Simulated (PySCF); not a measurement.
# C4H8BP: the cost of one run

Computed with PySCF 2.14.0, with density-fitted response routines of our own, on a single molecule in the gas phase. Atoms are numbered from 0 throughout.

### 1 Starting geometry

14 atoms, charge 0, multiplicity 1; geometry from: GFN2-xTB.

Bonds of the start (Å): C0–C1 1.20, C1–C2 1.41, C2–C3 1.34, C3–B4 1.61, B4–P5 1.92, C0–H6 1.05, C2–H7 1.09, C3–H8 1.09, B4–H9 1.19, B4–H10 1.19, P5–H11 1.38, P5–H12 1.39, P5–H13 1.38.

### 2 TDDFT and polarisability: CAM-B3LYP/def2-SVPD

What the job is given:

```
{"job": {"kind": "uv", "xc": "CAM-B3LYP", "basis": "def2-SVPD", "nstates": 8, "ntriplets": 3}, "charge": 0, "multiplicity": 1}
C      2.095746     1.299532     0.855715
C      1.685049     0.196936     0.605765
C      1.217791    -1.107544     0.342166
C      0.183827    -1.364436    -0.467900
B     -0.664449    -0.255714    -1.268566
P     -1.564188     0.637605     0.178775
H      2.469173     2.260190     1.052456
H      1.776395    -1.895864     0.838899
H     -0.071418    -2.411666    -0.595852
H     -0.002964     0.582416    -1.797526
H     -1.522994    -0.700877    -1.964960
H     -0.784332     1.179862     1.177938
H     -2.437687     1.707912     0.028438
H     -2.380626    -0.128825     0.992484
```

Method: TDDFT CAM-B3LYP/def2-SVPD, vertical, gas phase, core orbitals frozen in the response.

On the command line:

```console
OMP_NUM_THREADS=1 python probes_run.py task.json out
```

This one command runs all jobs of the session in turn.

**Question.** How long does this first job take on 1 thread of Arm Neoverse N1, shared host, and how much memory does it need?

About 59 s, with a peak of 0.84 GiB.
